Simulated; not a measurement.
# PBE/def2-TZVPPD run of HBS (hydrogen boron sulfide)

Aim: the electronic atomisation energy of HBS (hydrogen boron sulfide) at PBE/def2-TZVPPD, from 4 runs. 

The results are computed with an electronic-structure code.

56 further runs of the same task are left out: 3 that didn't finish, 53 set aside as unsound or not needed.

### Step 1. The molecule

The species is HBS (3 atoms), meant as a singlet with charge 0. SMILES: `B=S`. The coordinates come from a PBE0-D4/def2-TZVP relaxation.

Bond lengths: B1–S2 1.598 Å, B1–H3 1.175 Å. Angles: S2–B1–H3 180.0°.

### Step 2. A single-point energy at PBE/def2-TZVPPD

molecule.yaml reads:

```yaml
basis:
  gaussian: {orbitals: def2-TZVPPD.json}
crystal:
  periodic: [false, false, false]
  atoms:
    - {symbol: B, position_ang: [-0.038660, -0.014560, 0.134750]}
    - {symbol: S, position_ang: [0.399170, 0.147640, -1.393290]}
    - {symbol: H, position_ang: [-0.360510, -0.133080, 1.258530]}
magnetization: {spin_polarized: false}
total_charge: 0
accuracy: high
hamiltonian: {xc: pbe}
output: {orbitals: {seedname: orbitals}}
```

The basis set def2-TZVPPD is read from a file made from the Basis Set Exchange's data (not shown).

Run with:

```sh
$ dft run molecule.yaml --threads 1 --pin off --max-ram 3480MiB --events-out events.jsonl --progress --plain --runs-dir runs
```

The program printed:

```text
Warning: RAYON_NUM_THREADS=1 ignored (pool sized by the plan → 1); use --threads N
Functional definition: PBE
  name "PBE"
  parameter kappa = 0.804
  parameter beta = 0.06672455060314922
  exchange = pbe_x(kappa = kappa, mu = beta*pi^2/3)
  correlation = pbe_c(beta = beta)
1398 factors; integrals over basis functions are off by at most 4.0e-9 eV
mean field evaluation 1: about -11519.8978 eV, gradient 3.2e1 eV
mean field evaluation 2: about -11512.9033 eV, gradient 5.5e1 eV
mean field evaluation 4: about -11522.7908 eV, gradient 3.4e0 eV
mean field evaluation 8: about -11522.8176 eV, gradient 1.9e-2 eV
mean field evaluation 16: about -11522.8176 eV, gradient 7.2e-8 eV
mean field -11522.81762517 eV, -423.4557372786 hartree, gradient 7.1e-8 eV, S^2 0.000000; 0 other end points of the search recorded, 0 dependent functions left out
reference -11522.81762937 eV, -423.4557374329 hartree; 11, 11 occupied and 94, 94 virtual orbitals, 1398 factors
Total energy: -11522.81762937 eV, -423.4557374329 hartree
```

Run time: 3.9 s. Hardware: 1 thread of Arm Neoverse V1, shared host; peak memory 0.19 GiB.

### Step 3. The B atom at the same level

input.yaml reads:

```yaml
crystal:
  periodic: [false, false, false]
  atoms:
    - symbol: B
      position_ang: [0.000000, 0.000000, 0.000000]
basis:
  gaussian: {orbitals: def2-TZVPPD.json}
magnetization: {spin_polarized: true, initial_magnetization: 1}
hamiltonian: {xc: pbe}
accuracy: high
```

The basis set def2-TZVPPD is read from a file made from the Basis Set Exchange's data (not shown).

Run with:

```sh
$ dft run input.yaml --threads 1 --pin off --max-ram 3480MiB --events-out events.jsonl --progress --plain --runs-dir runs
```

The program printed:

```text
Warning: RAYON_NUM_THREADS=1 ignored (pool sized by the plan → 1); use --threads N
[... 6 set-up lines as earlier in the session ...]
368 factors; integrals over basis functions are off by at most 2.4e-9 eV
mean field evaluation 1: about -669.5613 eV, gradient 3.5e0 eV
mean field evaluation 2: about -669.6518 eV, gradient 1.6e0 eV
mean field evaluation 4: about -669.6763 eV, gradient 2.6e-1 eV
mean field evaluation 8: about -669.6762 eV, gradient 7.2e-4 eV
mean field evaluation 16: about -669.5525 eV, gradient 3.7e0 eV
mean field evaluation 32: about -669.6773 eV, gradient 7.9e-2 eV
mean field -669.67624538 eV, -24.6101480949 hartree, gradient 1.8e-8 eV, S^2 0.753314; 2 other end points of the search recorded, 0 dependent functions left out
reference -669.67624779 eV, -24.6101481834 hartree; 3, 2 occupied and 34, 35 virtual orbitals, 368 factors
Total energy: -669.67624779 eV, -24.6101481834 hartree
```

It took 0.98 s on 1 thread of Arm Neoverse V1, shared host.

### Step 4. The H atom, same level

Changes to input.yaml since step 3:

```diff
@@ -3,4 +3,3 @@
   atoms:
-    - symbol: B
-      position_ang: [0.000000, 0.000000, 0.000000]
+    - {symbol: H, position_ang: [0.000000, 0.000000, 0.000000]}
 basis:
```

The basis set def2-TZVPPD is read from a file made from the Basis Set Exchange's data (not shown).

Run with:

```sh
$ dft run input.yaml --threads 1 --pin off --max-ram 3480MiB --events-out events.jsonl --progress --plain --runs-dir runs
```

The program printed:

```text
Warning: RAYON_NUM_THREADS=1 ignored (pool sized by the plan → 1); use --threads N
[... 6 set-up lines as earlier in the session ...]
117 factors; integrals over basis functions are off by at most 2.6e-9 eV
mean field evaluation 1: about -13.5908 eV, gradient 5.6e-1 eV
mean field evaluation 2: about -13.5953 eV, gradient 8.9e-2 eV
mean field evaluation 4: about -13.5952 eV, gradient 1.4e-3 eV
mean field evaluation 8: about -13.5952 eV, gradient 6.2e-10 eV
mean field -13.59523232 eV, -0.4996155727 hartree, gradient 4.2e-9 eV, S^2 0.750000; 0 other end points of the search recorded, 0 dependent functions left out
reference -13.59523475 eV, -0.4996156620 hartree; 1, 0 occupied and 16, 17 virtual orbitals, 117 factors
Total energy: -13.59523475 eV, -0.4996156620 hartree
```

Wall time 0.14 s (1 thread of Arm Neoverse V1, shared host).

### Step 5. The S atom

in.yaml reads:

```yaml
basis:
  gaussian: {orbitals: def2-TZVPPD.json}
crystal:
  periodic: [false, false, false]
  atoms:
    - {symbol: S, position_ang: [0.000000, 0.000000, 0.000000]}
accuracy: high
hamiltonian: {xc: {name: PBE}}
magnetization: {spin_polarized: true, initial_magnetization: 2}
```

The basis set def2-TZVPPD is read from a file made from the Basis Set Exchange's data (not shown).

Run the same way, it converges to -397.93914 Eh (log not shown).

### Step 6. What came out

Level: PBE/def2-TZVPPD.

| quantity | value |
| --- | --- |
| molecule: total energy | -423.45574 Eh |
| molecule: HOMO energy | -7.43 eV |
| molecule: LUMO energy | -2.17 eV |
| molecule: HOMO–LUMO gap | 5.26 eV |
| B atom: total energy | -24.61015 Eh |
| B atom: ⟨S²⟩ | 0.753 |
| H atom: total energy | -0.49962 Eh |
| H atom: ⟨S²⟩ | 0.750 |
| S atom: total energy | -397.93914 Eh |
| S atom: ⟨S²⟩ | 2.004 |
| electronic atomisation energy | 11.071 eV |

**Reading.** Taking the molecule apart into free atoms costs 11.07 eV (255 kcal/mol), before zero-point energy and without spin-orbit coupling.
